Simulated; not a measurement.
# Zn2Pt: a trial structure relaxed

Where does Zn2Pt go from the start given, CaC2 type (I4/mmm, No. 139)?

Method: DFT PBE, scalar-relativistic, plane waves, PAW.

## (1) The structure to begin with

The structure is tetragonal, space group I4/mmm (No. 139). The conventional cell has a = 3.819 Å, b = 3.819 Å, c = 6.263 Å, α = 90.00°, β = 90.00°, γ = 90.00°. Around Zn (site symmetry 4mm) lie 1 Zn at 1.16 Å. Pt (site symmetry 4/mmm) has 10 Zn at 2.55 to 2.76 Å as nearest neighbours.

Coordinates:

```xyz
3
Lattice="-1.9093 1.9093 3.1315 1.9093 -1.9093 3.1315 1.9093 1.9093 -3.1315" Properties=species:S:1:pos:R:3 pbc="T T T"
Zn    0.0000    0.0000    3.7139
Zn    0.0000    0.0000    2.5490
Pt    0.0000    0.0000    0.0000
```

## (2) Probe: one point at the start

Input file input.yaml:

```yaml
crystal:
  lattice:
    - [-1.9093087991, 1.9093087991, 3.1314627605]
    - [1.9093087991, -1.9093087991, 3.1314627605]
    - [1.9093087991, 1.9093087991, -3.1314627605]
  atoms:
    - { symbol: Zn, position: [0.593, 0.593, 0.0] }
    - { symbol: Zn, position: [0.407, 0.407, 0.0] }
    - { symbol: Pt, position: [0.0, 0.0, 0.0] }
basis:
  ecutwfc: 420
kpoints:
  mp_grid: { grid: [6, 6, 6] }
hamiltonian:
  xc: pbe
scf:
  occupations: { method: gaussian, width: 0.1 }
  lower_state_search: "off"
output:
  forces: true
  stress: true
  eigenvalues: true
```

Started as:

```bash
> dft run input.yaml --threads 1 --pin off --max-ram 2560MiB --backend cpu --events-out ev --progress --plain --runs-dir out
```

The program printed (excerpt; [...] marks lines left out):

```text
[...]
SCF converged after 8 iterations
Free energy (F): -19129.821032 eV
[...]
E sigma→0 (E₀):  -19129.817386 eV
Entropy (-TS):   -0.007291 eV (-2.430 meV/atom)
Fermi energy:    14.629686 eV
[...]
--- Forces (eV/Å), atoms counted from 1 ---
  atom   1  Zn    -0.00000000    -0.00000000    87.06734890
  atom   2  Zn    -0.00000000    -0.00000000   -87.06734890
  atom   3  Pt    -0.00000000     0.00000000     0.00000000
[...]
--- Stress (GPa, compression-positive) ---
       -8.069148       0.000000       0.000000
        0.000000      -8.069148       0.000000
        0.000000       0.000000     364.774674
  P = ⅓ Tr σ = 116.2121 GPa (1162.121 kbar)
--- Band table (eV; the first three rows and the last of 30) ---
  k-point 0: bands = ["-83.4116", "-37.6569", "-37.6569", "-37.6491", "-1.2374", "-1.2374", "0.4171", "2.6839", "2.8078", "4.9476", "5.9502", "6.0473", "6.4233", "7.1871", "7.1871", "11.3162", "11.6213", "11.9068", "11.9068", "12.2089", "17.8501", "17.8501", "18.8432", "22.2211", [...]
[...]
```

It took 2.9 s on 1 thread of Arm Neoverse V1, shared host; peak memory 0.33 GiB.

The probe gives pressure 116.2 GPa, largest force 87.07 eV/Å, gap on this mesh none (metal). Stress or forces are large, so a loose relaxation on a coarse mesh comes first.

## (3) Rough relaxation on the coarse mesh

input.yaml: that of step 2 with these lines changed.

```diff
@@ -22 +22,6 @@
   eigenvalues: true
+relax:
+  adjacent_minimum: "off"
+  f_tol: 0.04
+  max_steps: 70
+  cell: { stress_tol: 0.4 }
```

Started as:

```bash
> dft run input.yaml --threads 1 --pin off --max-ram 2560MiB --backend cpu --events-out ev --progress --plain --runs-dir out
```

The program printed:

```text
Warning: RAYON_NUM_THREADS=1 ignored (pool sized by the plan → 1); use --threads N
Engine: dft, aarch64-unknown-linux-gnu
Pseudopotentials: kind: paw
Pseudopotential: Zn, paw, valence charge 12, recommended cutoff 420 eV (normal), Zn.paw
Pseudopotential: Pt, paw, valence charge 18, recommended cutoff 420 eV (normal), Pt.paw
Functional definition: PBE
  parameter kappa = 0.804
  parameter beta = 0.06672455060314922
  exchange = pbe_x(kappa = kappa, mu = beta*pi^2/3)
  correlation = pbe_c(beta = beta)
Crystal: 3 atoms, lattice volume = 45.662 Å³
Basis set: ecut = 420 eV, 895 PW (Γ), exchange–correlation on 60×60×60 points (8 copies of the dense FFT grid, shifted against one another)
Bands: 26, of which v1, the nominal top of the filled ones, is band 21 counted from 1 (20 counted from 0)
Symmetry: 16 space group operations
Space group: I4/mmm (ITA 139), of the structure as read, at distance tolerance 3.6e-5 Å
k-points: 30 of 216
Non-local potential: Zn, projectors of the file, l = 0: 2, l = 1: 2, l = 2: 3, l = 3: 1
Non-local potential: Pt, projectors of the file, l = 0: 3, l = 1: 2, l = 2: 2, l = 3: 1
PAW form: soft (Blöchl's): semilocal exchange-correlation on the pseudo side does not see the compensation charge
PAW one-centre angular grid: Zn, 590 points (default); XC on 64 Gauss nodes
PAW one-centre angular grid: Pt, 590 points (default); XC on 64 Gauss nodes
Initial density: superposition of atomic densities (neutral atoms: chi_scale 0, normalization atom), corrected by the library's trained network
Initial wavefunctions: pseudopotential atomic-orbital guess
Functional: x = pbe(κ = 0.804, μ = 0.2195149727645171), c = pbe(β = 0.06672455060314922)
SCF iter   1: F=—  HF=-19130.546503 eV  |F-HF|=—  |Δ(HF+E_count)|=         —  Δρ=7.96e-2  dr2=1.54e0  ethr=1.77e-3  ⟨swp⟩=6.0  Hψ=3941  notcnv=0
preconditioner: auto → none  [insulator: Δε(μ)=0.111 eV  Ē_g=14.286 eV  σ=0.100 eV  W_gap=0.53  n_scr=14 (ndim 8)  ℏωp=32.0 eV  f_vac=0.001  D(μ)=1.56/eV (n_scr^D=14)  ε∞_Penn≈6.0]
SCF iter   2: F=—  HF=-19129.921194 eV  |F-HF|=—  |Δ(HF+E_count)|=   6.25e-1  Δρ=2.07e-2  dr2=1.26e-1  ethr=1.77e-3  ⟨swp⟩=3.5  Hψ=2104  notcnv=0  defer=23
SCF iter   3: F=—  HF=-19129.817041 eV  |F-HF|=—  |Δ(HF+E_count)|=   1.04e-1  Δρ=1.27e-2  dr2=2.88e-2  ethr=2.99e-4  ⟨swp⟩=2.8  Hψ=1751  notcnv=0  defer=23
SCF iter   4: F=—  HF=-19129.821310 eV  |F-HF|=—  |Δ(HF+E_count)|=   4.27e-3  Δρ=2.03e-3  dr2=1.56e-3  ethr=6.86e-5  ⟨swp⟩=2.2  Hψ=1530  notcnv=0  defer=23
SCF iter   5: F=—  HF=-19129.821042 eV  |F-HF|=—  |Δ(HF+E_count)|=   2.68e-4  Δρ=3.47e-4  dr2=3.23e-5  ethr=3.71e-6  ⟨swp⟩=2.6  Hψ=1326  notcnv=0  defer=23
SCF iter   6: F=—  HF=-19129.821031 eV  |F-HF|=—  |Δ(HF+E_count)|=   1.09e-5  Δρ=9.11e-5  dr2=1.76e-6  ethr=7.68e-8  ⟨swp⟩=3.3  Hψ=1529  notcnv=0  defer=23
SCF iter   7: F=—  HF=-19129.821032 eV  |F-HF|=—  |Δ(HF+E_count)|=   1.00e-6  Δρ=2.02e-5  dr2=1.21e-7  ethr=4.19e-9  ⟨swp⟩=2.5  Hψ=1289  notcnv=0  defer=23
SCF iter   8: F=-19129.821032 eV  HF=-19129.821032 eV  |F-HF|=5.62e-9  |Δ(HF+E_count)|=   9.97e-8  Δρ=3.90e-6  dr2=7.34e-9  ethr=2.38e-10  ⟨swp⟩=11.6  Hψ=4794  notcnv=0
SCF 1 converged in 8 iterations: F = -19129.821032 eV  dr2 = 7.34e-9
relax step   1: F+E_penalty+E_count = -19129.82103192 eV  Δ(F+E_penalty+E_count) = +0.000e0 eV  max|allowed force component| = 8.707e1 eV/Å  Δτ_max = 0.0000 Å  P = +116.212 GPa  Ω = 45.662 Å³  (8 SCF iters, dr2 threshold 1.00e-7 eV, accepted)
Crystal: 3 atoms, lattice volume = 45.369 Å³
Basis set: ecut = 420 eV, 871 PW (Γ), exchange–correlation on 60×60×60 points (8 copies of the dense FFT grid, shifted against one another)
Initial density: handed on by an earlier stage of this run
Initial wavefunctions: those handed on with the density
iter 1 solved again at ethr=1.02e-3 eV; its pass at ethr=3.10e-3 eV (dr2=4.30e-1 eV) is discarded
SCF iter   1: F=—  HF=-19151.090823 eV  |F-HF|=—  |Δ(HF+E_count)|=         —  Δρ=5.07e-2  dr2=4.28e-1  ethr=1.02e-3  ⟨swp⟩=1.0  Hψ=4890  notcnv=0
preconditioner: auto → Kerker (q_TF=auto, 2.693 Å⁻¹)  [metal: Δε(μ)=0.043 eV  Ē_g=11.882 eV  σ=0.100 eV  W_gap=0.23  n_scr=14 (ndim 8)  ℏωp=32.1 eV  f_vac=0.000  D(μ)=1.56/eV (n_scr^D=14)]
SCF iter   2: F=—  HF=-19150.852505 eV  |F-HF|=—  |Δ(HF+E_count)|=   2.38e-1  Δρ=2.62e-2  dr2=8.20e-2  ethr=1.02e-3  ⟨swp⟩=3.0  Hψ=1589  notcnv=0
SCF iter   3: F=—  HF=-19150.830492 eV  |F-HF|=—  |Δ(HF+E_count)|=   2.20e-2  Δρ=1.48e-2  dr2=2.64e-2  ethr=1.95e-4  ⟨swp⟩=2.0  Hψ=1709  notcnv=0  defer=23
SCF iter   4: F=—  HF=-19150.841278 eV  |F-HF|=—  |Δ(HF+E_count)|=   1.08e-2  Δρ=4.47e-3  dr2=3.88e-3  ethr=6.30e-5  ⟨swp⟩=2.0  Hψ=1373  notcnv=0  defer=23
SCF iter   5: F=—  HF=-19150.840820 eV  |F-HF|=—  |Δ(HF+E_count)|=   4.58e-4  Δρ=6.04e-4  dr2=1.07e-4  ethr=9.23e-6  ⟨swp⟩=2.0  Hψ=1095  notcnv=0  defer=23
SCF iter   6: F=—  HF=-19150.840436 eV  |F-HF|=—  |Δ(HF+E_count)|=   3.84e-4  Δρ=1.78e-4  dr2=1.19e-5  ethr=2.54e-7  ⟨swp⟩=2.0  Hψ=1270  notcnv=0  defer=23
SCF iter   7: F=—  HF=-19150.840435 eV  |F-HF|=—  |Δ(HF+E_count)|=   4.14e-7  Δρ=5.22e-5  dr2=1.42e-6  ethr=2.84e-8  ⟨swp⟩=2.0  Hψ=1260  notcnv=0  defer=23
SCF iter   8: F=-19150.840435 eV  HF=-19150.840435 eV  |F-HF|=1.28e-8  |Δ(HF+E_count)|=   1.40e-7  Δρ=1.50e-5  dr2=1.18e-7  ethr=7.14e-10  ⟨swp⟩=8.9  Hψ=4193  notcnv=0
SCF 2 converged in 8 iterations: F = -19150.840435 eV  dr2 = 1.18e-7
relax step   2: F+E_penalty+E_count = -19150.84043503 eV  Δ(F+E_penalty+E_count) = -2.102e1 eV  max|allowed force component| = 4.396e1 eV/Å  Δτ_max = 0.1224 Å  P = +80.261 GPa  Ω = 45.369 Å³  energy of the carried Pulay correction = +7.853e-3 eV  (8 SCF iters, dr2 threshold 3.00e-7 eV, accepted)
Crystal: 3 atoms, lattice volume = 47.351 Å³
Basis set: ecut = 420 eV, 903 PW (Γ), exchange–correlation on 60×60×60 points (8 copies of the dense FFT grid, shifted against one another)
iter 1 solved again at ethr=4.17e-4 eV; its pass at ethr=3.10e-3 eV (dr2=1.75e-1 eV) is discarded
SCF iter   1: F=—  HF=-19159.303377 eV  |F-HF|=—  |Δ(HF+E_count)|=         —  Δρ=2.80e-2  dr2=1.73e-1  ethr=4.17e-4  ⟨swp⟩=1.6  Hψ=4959  notcnv=0
preconditioner: auto → none  [insulator: Δε(μ)=0.131 eV  Ē_g=11.161 eV  σ=0.100 eV  W_gap=0.63  n_scr=14 (ndim 8)  ℏωp=31.5 eV  f_vac=0.000  D(μ)=0.83/eV (n_scr^D=0)  ε∞_Penn≈8.9]
SCF iter   2: F=—  HF=-19159.256173 eV  |F-HF|=—  |Δ(HF+E_count)|=   4.72e-2  Δρ=1.21e-2  dr2=1.93e-2  ethr=4.12e-4  ⟨swp⟩=3.0  Hψ=1577  notcnv=0
SCF iter   3: F=—  HF=-19159.264594 eV  |F-HF|=—  |Δ(HF+E_count)|=   8.42e-3  Δρ=6.12e-3  dr2=5.12e-3  ethr=4.60e-5  ⟨swp⟩=2.0  Hψ=1688  notcnv=0  defer=20
SCF iter   4: F=—  HF=-19159.269350 eV  |F-HF|=—  |Δ(HF+E_count)|=   4.76e-3  Δρ=9.48e-4  dr2=3.54e-4  ethr=1.22e-5  ⟨swp⟩=2.1  Hψ=1210  notcnv=0  defer=20
SCF iter   5: F=—  HF=-19159.269249 eV  |F-HF|=—  |Δ(HF+E_count)|=   1.01e-4  Δρ=5.22e-4  dr2=6.76e-5  ethr=8.42e-7  ⟨swp⟩=3.1  Hψ=1398  notcnv=0  defer=20
SCF iter   6: F=—  HF=-19159.269214 eV  |F-HF|=—  |Δ(HF+E_count)|=   3.49e-5  Δρ=6.18e-5  dr2=9.58e-7  ethr=1.61e-7  ⟨swp⟩=2.0  Hψ=1084  notcnv=0  defer=20
SCF iter   7: F=-19159.269214 eV  HF=-19159.269214 eV  |F-HF|=8.54e-9  |Δ(HF+E_count)|=   2.83e-7  Δρ=6.04e-6  dr2=1.33e-8  ethr=7.14e-10  ⟨swp⟩=8.5  Hψ=4252  notcnv=0
SCF 3 converged in 7 iterations: F = -19159.269214 eV  dr2 = 1.33e-8
relax step   3: F+E_penalty+E_count = -19159.26921397 eV  Δ(F+E_penalty+E_count) = -8.429e0 eV  max|allowed force component| = 1.136e1 eV/Å  Δτ_max = 0.1226 Å  P = +23.715 GPa  Ω = 47.351 Å³  energy of the carried Pulay correction = -4.362e-2 eV  (7 SCF iters, dr2 threshold 3.00e-7 eV, accepted)
[... from here on, the SCF cycles and remarks between the steps are left out ...]
relax step   4: F+E_penalty+E_count = -19160.70264482 eV  Δ(F+E_penalty+E_count) = -1.433e0 eV  max|allowed force component| = 6.216e0 eV/Å  Δτ_max = 0.0304 Å  P = +13.058 GPa  Ω = 47.092 Å³  energy of the carried Pulay correction = -3.710e-2 eV  (7 SCF iters, dr2 threshold 3.00e-7 eV, accepted)
relax step   5: F+E_penalty+E_count = -19161.61993222 eV  Δ(F+E_penalty+E_count) = -9.173e-1 eV  max|allowed force component| = 2.786e0 eV/Å  Δτ_max = 0.0483 Å  P = +6.677 GPa  Ω = 46.104 Å³  energy of the carried Pulay correction = -1.166e-2 eV  (8 SCF iters, dr2 threshold 3.00e-7 eV, accepted)
relax step   6: F+E_penalty+E_count = -19161.94821349 eV  Δ(F+E_penalty+E_count) = -3.283e-1 eV  max|allowed force component| = 1.313e0 eV/Å  Δτ_max = 0.0428 Å  P = +3.464 GPa  Ω = 45.480 Å³  energy of the carried Pulay correction = +4.881e-3 eV  (6 SCF iters, dr2 threshold 3.00e-7 eV, accepted)
relax step   7: F+E_penalty+E_count = -19162.05180490 eV  Δ(F+E_penalty+E_count) = -1.036e-1 eV  max|allowed force component| = 2.859e-1 eV/Å  Δτ_max = 0.0514 Å  P = -0.876 GPa  Ω = 45.595 Å³  energy of the carried Pulay correction = +1.798e-3 eV  (7 SCF iters, dr2 threshold 3.00e-7 eV, accepted)
relax step   8: F+E_penalty+E_count = -19162.06958471 eV  Δ(F+E_penalty+E_count) = -1.778e-2 eV  max|allowed force component| = 1.055e-1 eV/Å  Δτ_max = 0.0134 Å  P = +0.194 GPa  Ω = 45.351 Å³  energy of the carried Pulay correction = +8.334e-3 eV  (6 SCF iters, dr2 threshold 3.00e-7 eV, accepted)
relax step   9: F+E_penalty+E_count = -19162.06963265 eV  Δ(F+E_penalty+E_count) = -4.795e-5 eV  max|allowed force component| = 6.008e-4 eV/Å  Δτ_max = 0.0068 Å  P = +0.320 GPa  Ω = 45.457 Å³  energy of the carried Pulay correction = +5.505e-3 eV  (6 SCF iters, dr2 threshold 3.00e-7 eV, accepted)
relax step  10: F+E_penalty+E_count = -19162.16207335 eV  Δ(F+E_penalty+E_count) = -9.244e-2 eV  max|allowed force component| = 3.910e-2 eV/Å  Δτ_max = 0.0000 Å  P = -1.232 GPa  Ω = 45.457 Å³  stress off target by 3.60e0 GPa  SCF on the basis re-selected at this cell (its energy is not comparable with the rows above)  (7 SCF iters)
relax step  11: F+E_penalty+E_count = -19162.19959387 eV  Δ(F+E_penalty+E_count) = -3.752e-2 eV  max|allowed force component| = 4.474e-2 eV/Å  Δτ_max = 0.0035 Å  P = +2.108 GPa  Ω = 43.969 Å³  energy of the carried Pulay correction = +9.996e-4 eV  (7 SCF iters, dr2 threshold 3.00e-7 eV, accepted)
relax step  12: F+E_penalty+E_count = -19162.20706494 eV  Δ(F+E_penalty+E_count) = -7.471e-3 eV  max|allowed force component| = 2.233e-2 eV/Å  Δτ_max = 0.0043 Å  P = +0.557 GPa  Ω = 44.353 Å³  energy of the carried Pulay correction = +7.250e-4 eV  (5 SCF iters, dr2 threshold 3.00e-7 eV, accepted)
relax step  13: F+E_penalty+E_count = -19162.20910232 eV  Δ(F+E_penalty+E_count) = -2.037e-3 eV  max|allowed force component| = 1.916e-2 eV/Å  Δτ_max = 0.0020 Å  P = +0.167 GPa  Ω = 44.422 Å³  energy of the carried Pulay correction = +6.622e-4 eV  (5 SCF iters, dr2 threshold 3.00e-7 eV, accepted)
relax step  14: F+E_penalty+E_count = -19162.20980303 eV  Δ(F+E_penalty+E_count) = -7.007e-4 eV  max|allowed force component| = 8.817e-3 eV/Å  Δτ_max = 0.0018 Å  P = -0.031 GPa  Ω = 44.430 Å³  energy of the carried Pulay correction = +6.455e-4 eV  (6 SCF iters, dr2 threshold 3.00e-7 eV, accepted)
relax step  15: F+E_penalty+E_count = -19162.20956694 eV  Δ(F+E_penalty+E_count) = +2.361e-4 eV  max|allowed force component| = 1.431e-2 eV/Å  Δτ_max = 0.0027 Å  P = -0.070 GPa  Ω = 44.338 Å³  energy of the carried Pulay correction = +6.900e-4 eV  (7 SCF iters, rejected (line search))
relax step  16: F+E_penalty+E_count = -19162.21004010 eV  Δ(F+E_penalty+E_count) = -2.371e-4 eV  max|allowed force component| = 3.282e-3 eV/Å  Δτ_max = 0.0010 Å  P = -0.010 GPa  Ω = 44.392 Å³  energy of the carried Pulay correction = +6.665e-4 eV  (7 SCF iters, accepted)
iter 1 solved again at ethr=6.21e-8 eV; its pass at ethr=3.10e-3 eV (dr2=2.61e-5 eV) is discarded
SCF iter   1: F=—  HF=-19162.209082 eV  |F-HF|=—  |Δ(HF+E_count)|=         —  Δρ=4.91e-4  dr2=3.48e-6  ethr=6.21e-8  ⟨swp⟩=3.0  Hψ=5415  notcnv=0
preconditioner: auto → Kerker (q_TF=auto, 2.703 Å⁻¹)  [metal: Δε(μ)=0.097 eV  Ē_g=11.107 eV  σ=0.100 eV  W_gap=0.44  n_scr=14 (ndim 8)  ℏωp=32.5 eV  f_vac=0.000  D(μ)=1.95/eV (n_scr^D=14)]
SCF iter   2: F=—  HF=-19162.209302 eV  |F-HF|=—  |Δ(HF+E_count)|=   2.20e-4  Δρ=2.67e-4  dr2=2.89e-6  ethr=8.29e-9  ⟨swp⟩=2.0  Hψ=1114  notcnv=0
SCF iter   3: F=—  HF=-19162.209363 eV  |F-HF|=—  |Δ(HF+E_count)|=   6.08e-5  Δρ=9.65e-5  dr2=1.85e-7  ethr=6.88e-9  ⟨swp⟩=2.0  Hψ=1081  notcnv=0
SCF iter   4: F=—  HF=-19162.209373 eV  |F-HF|=—  |Δ(HF+E_count)|=   1.01e-5  Δρ=7.21e-6  dr2=8.84e-9  ethr=4.41e-10  ⟨swp⟩=2.0  Hψ=1285  notcnv=0
SCF iter   5: F=—  HF=-19162.209373 eV  |F-HF|=—  |Δ(HF+E_count)|=   4.54e-8  Δρ=2.62e-6  dr2=1.15e-9  ethr=4.57e-12  ⟨swp⟩=5.1  Hψ=3174  notcnv=0
SCF iter   6: F=-19162.209373 eV  HF=-19162.209373 eV  |F-HF|=4.87e-10  |Δ(HF+E_count)|=   2.22e-9  Δρ=1.26e-6  dr2=2.44e-10  ethr=2.74e-12  ⟨swp⟩=4.0  Hψ=2640  notcnv=0
SCF 17 converged in 6 iterations: F = -19162.209373 eV  dr2 = 2.44e-10
relax step  17: F+E_penalty+E_count = -19162.20937299 eV  Δ(F+E_penalty+E_count) = +6.671e-4 eV  max|allowed force component| = 3.452e-3 eV/Å  Δτ_max = 0.0000 Å  P = -0.005 GPa  Ω = 44.392 Å³  stress off target by 8.62e-2 GPa  SCF on the basis re-selected at this cell (its energy is not comparable with the rows above)  (6 SCF iters)
basis re-selected at this cell: Δ(F+E_penalty+E_count) = +6.671e-4 eV, ΔP = +0.004 GPa vs the last step (what re-selecting the basis moved, of the pressure what is left beyond the Pulay correction that the steps carried, after the strain that the cell walked since its last selection, with what the two solves' SCF thresholds leave and, on support functions, any second-order correction that the steps lacked; it is no measure of the basis error at this ecutwfc). This SCF's stress stands 8.62e-2 GPa from its target on what of the cell is left free (relax.cell.stress_tol is 4.00e-1 GPa) and its largest allowed force component is 3.45e-3 eV/Å (relax.f_tol is 4.00e-2 eV/Å): within both
SCF converged after 6 iterations
Free energy (F): -19162.209373 eV
Harris-Foulkes:  -19162.209373 eV  (|F-HF|=4.87e-10)
Internal energy: -19162.199609 eV  (E = F + TS)
E sigma→0 (E₀):  -19162.204491 eV
Entropy (-TS):   -0.009764 eV (-3.255 meV/atom)
Fermi energy:    15.210582 eV
--- Per-component energies (eV) ---
  E_band       = -61.137419
  E_kinetic    = 901.656191
  E_local      = -4638.272071  (includes V_loc(G=0)·N_el)
  E_nonlocal   = 1424.148256
  E_hartree    = 1868.685040
  E_xc         = -537.628533
  E_vxc        = -408.717014  (∫ρ·V_xc dr)
  E_paw        = -13106.737473  (= ΣΔE_a)
  E_vpaw       = -1077.321103  (= ΣTr[D̂ρ^β])
  E_aug_tail   = -0.000482  (compensation charges beyond the density's cutoff)
  E_ewald      = -5074.050536
  E_smearing   = -0.009764  (= −TS)
  E_closure    = 0.000000  (closes the sum)
  Σ components = -19162.209373   (vs F -19162.209373, Δ=0.00e0)
--- Forces (eV/Å), atoms counted from 1 ---
  atom   1  Zn    -0.00000000     0.00000000     0.00345203
  atom   2  Zn     0.00000000     0.00000000    -0.00345203
  atom   3  Pt    -0.00000000     0.00000000     0.00000000
  max |Σ_I F_I| component: 6.94e-18 eV/Å
--- Stress (GPa, compression-positive) ---
       -0.051318       0.000000      -0.000000
        0.000000      -0.051318      -0.000000
       -0.000000      -0.000000       0.086199
  P = ⅓ Tr σ = -0.0055 GPa (-0.055 kbar)
--- Band table (eV; the first three rows and the last of 30) ---
  k-point 0: bands = ["-82.8180", "-37.1004", "-37.0361", "-37.0361", "5.0752", "7.7523", "7.9078", "7.9289", "8.0354", "8.0899", "8.2001", "8.2001", "8.2641", "8.2641", "8.5619", "10.5985", "11.6904", "12.4204", "12.4204", "13.4481", "15.9049", "18.3402", "22.8147", "22.8147", "23.0705", "23.0705"]
  k-point 1: bands = ["-82.8176", "-37.0991", "-37.0441", "-37.0439", "5.9018", "7.8168", "7.8257", "7.9376", "8.0114", "8.0306", "8.1412", "8.1832", "8.2024", "8.3968", "8.5557", "11.0897", "12.0107", "12.0543", "12.1974", "12.9449", "17.1287", "18.6694", "19.4747", "20.1951", "20.6250", "21.3728"]
  k-point 2: bands = ["-82.8169", "-37.0964", "-37.0596", "-37.0593", "7.1803", "7.6909", "7.8105", "7.9610", "8.0252", "8.1151", "8.1882", "8.2890", "8.4625", "8.6313", "9.0761", "11.0610", "11.1826", "12.1118", "12.6830", "13.0451", "16.2993", "18.5663", "18.9480", "19.1521", "20.2524", "20.6712"]
  k-point 29: bands = ["-82.8180", "-37.1012", "-37.0362", "-37.0362", "7.2907", "7.3835", "7.4473", "7.4669", "8.0046", "8.0046", "8.0525", "8.3584", "8.4141", "8.4149", "8.4149", "8.9467", "11.7193", "12.8543", "12.9858", "12.9858", "13.4399", "18.9445", "18.9445", "23.5150", "24.8807", "25.3826"]
--- Relaxed structure (15 steps of the walk, 14 accepted, 2 SCFs on fresh bases) ---
  F+E_penalty+E_count = -19162.20937299 eV   max|allowed force component| = 3.452e-3 eV/Å   (the final SCF, on the basis selected at the relaxed cell)
  cell:  # Å, volume = 44.3917 Å³
    - [-1.6470432828965724, 1.6470432828965724, 4.091023222257421]
    - [1.6470432828965724, -1.6470432828965724, 4.091023222257421]
    - [1.6470432828965724, 1.6470432828965724, -4.091023222257421]
  atoms:
    - { symbol: Zn, position: [0.6643160310077126, 0.6643160310077126, -8.108591006246919e-35] }
    - { symbol: Zn, position: [0.33568396899228753, 0.33568396899228753, -1.2801913050869741e-34] }
    - { symbol: Pt, position: [4.454808828836088e-18, 4.454808828836089e-18, 3.899867543353164e-34] }
```

It took 49 s on 1 thread of Arm Neoverse V1, shared host; peak memory 0.36 GiB.

Relaxation path:

```csv
step,E - E(step 1) (eV/cell),largest force component (eV/Å),pressure (GPa),volume (Å³)
1,0.0000,87.0673,116.21,45.66
2,-21.0194,43.9585,80.26,45.37
3,-29.4482,11.3644,23.71,47.35
4,-30.8816,6.2161,13.06,47.09
5,-31.7989,2.7855,6.68,46.10
6,-32.1272,1.3130,3.46,45.48
7,-32.2308,0.2859,-0.88,45.60
8,-32.2486,0.1055,0.19,45.35
9,-32.2486,0.0006,0.32,45.46
10,-32.3410,0.0391,-1.23,45.46
11,-32.3786,0.0447,2.11,43.97
12,-32.3860,0.0223,0.56,44.35
13,-32.3881,0.0192,0.17,44.42
14,-32.3888,0.0088,-0.03,44.43
15,-32.3885,0.0143,-0.07,44.34
16,-32.3890,0.0033,-0.01,44.39
17,-32.3883,0.0035,-0.01,44.39
```

Step 1 is the start. Steps 10, 17 each repeat the geometry before them on a plane-wave basis chosen anew, so the energy can jump there without any move. Step 15 was tried and not accepted.

Lengths and angles in the start's conventional setting:

|  | before | after | change |
| --- | --- | --- | --- |
| a (Å) | 3.819 | 3.294 | -13.7 % |
| b (Å) | 3.819 | 3.294 | -13.7 % |
| c (Å) | 6.263 | 8.182 | +30.6 % |
| volume (Å³/atom) | 15.22 | 14.80 | -2.8 % |
| shortest distance (Å) | 1.165 | 2.689 | +130.8 % |
| space group (0.01 Å) | I4/mmm | I4/mmm | same |

The run keeps the 16 symmetry operations of the start, so it could not have lowered the symmetry.

(Part 1 of 2 ends here.)
